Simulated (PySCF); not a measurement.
# C2H6GeP: the cost of one run

Computed with PySCF 2.14.0. Level: levels as typed in each script, gas phase, geometry from GFN2-xTB.

### 1 Starting geometry

SMILES `C=C[P-][GeH3]`, 10 atoms, charge -1, spin multiplicity 1.

Bond lengths: C1–C2 1.337 Å, C1–H5 1.083 Å, C1–H6 1.080 Å, C2–P3 1.770 Å, C2–H7 1.090 Å, P3–Ge4 2.253 Å, Ge4–H8 1.535 Å, Ge4–H9 1.548 Å, Ge4–H10 1.546 Å. Angles: C2–C1–H5 121.5°, C2–C1–H6 121.9°, H5–C1–H6 116.6°, C1–C2–P3 131.6°, C1–C2–H7 118.0°, P3–C2–H7 110.5°, C2–P3–Ge4 100.9°, P3–Ge4–H8 111.3°, P3–Ge4–H9 122.1°, P3–Ge4–H10 122.3°, H8–Ge4–H9 99.2°, H8–Ge4–H10 99.2°, H9–Ge4–H10 98.4°.

As a file:

```xyz
10

C    -2.0173    1.2749   -0.0001
C    -1.9942   -0.0620    0.0002
P    -0.6497   -1.2131    0.0000
Ge    1.1125    0.1900   -0.0001
H    -2.9503    1.8245   -0.0016
H    -1.1108    1.8614    0.0004
H    -2.9477   -0.5895   -0.0003
H     2.4395   -0.5817   -0.0015
H     1.3903    1.1605    1.1736
H     1.3924    1.1637   -1.1681
```

### 2 Localised orbitals (B3LYP/def2-tzvp)

input.py

```python
import numpy as np
from pyscf import gto, scf, dft, lo
from pyscf.data.elements import chemcore

def solve(mol, dm0=None, hcore=None):
    mf = (dft.UKS if mol.spin else dft.RKS)(mol, xc='b3lyp')
    mf.grids.level = 3
    mf = mf.density_fit(auxbasis='def2-universal-jkfit')
    mf.conv_tol, mf.max_cycle = 1e-8, 80
    if hcore is not None:
        mf.get_hcore = lambda *args: hcore
    mf.kernel(dm0)
    if not mf.converged:
        mf = mf.newton().run(mf.mo_coeff, mf.mo_occ, max_cycle=30)
    assert mf.converged, 'SCF not converged'
    return mf

mol = gto.M(atom='''
C     -2.01726     1.27489    -0.00006
C     -1.99422    -0.06203     0.00023
P     -0.64969    -1.21310     0.00002
Ge     1.11253     0.19001    -0.00012
H     -2.95035     1.82448    -0.00163
H     -1.11085     1.86137     0.00044
H     -2.94768    -0.58947    -0.00025
H      2.43947    -0.58174    -0.00154
H      1.39035     1.16051     1.17363
H      1.39244     1.16374    -1.16810
''', basis='def2-tzvp', charge=-1, spin=0, verbose=4)
mf = solve(mol)
occ_all = mf.mo_coeff[:, mf.mo_occ > 0]
occ = occ_all[:, chemcore(mol):]
loc = lo.ibo.ibo(mol, occ, iaos=lo.iao.iao(mol, occ_all))
fock, s = mf.get_fock(), mf.get_ovlp()
ortho = lo.orth_ao(mol, 'meta_lowdin')
ortho = lo.vec_lowdin(lo.iao.iao(mol, occ_all), s)
labels = lo.iao.reference_mol(mol).ao_labels(fmt=None)
vir = lo.vvo.livvo(mol, occ_all, mf.mo_coeff[:, mf.mo_occ == 0])
both = np.hstack([loc, vir])
p = (ortho.T @ s @ both) ** 2
pop = np.array([p[[l[0] == a for l in labels]].sum(0) for a in range(mol.natm)])
spd = np.array([[p[[l[0] == a and l[2][-1] == k for l in labels]].sum(0) for k in 'spd'] for a in range(mol.natm)])
eps = np.einsum('pi,pq,qi->i', both, fock, both)
for i in np.argsort(eps):
    top = np.argsort(-pop[:, i])[:3]
    print('%3d %s %9.4f Eh ' % (i + 1, 'occ' if i < loc.shape[1] else 'vir', eps[i]), '  '.join('%s%d %.3f' % (mol.atom_symbol(a), a + 1, pop[a, i]) for a in top))
np.savez('result.npz', c=both, nocc=loc.shape[1], pop=pop, spd=spd, eps=eps, e=mf.e_tot)
```

Started as:

```
> OMP_NUM_THREADS=1 python input.py
```

**Question.** How long does this run take on 1 thread of Arm Neoverse V2, shared host, and how much memory does it need?

About 28 s, with a peak of 0.72 GiB.
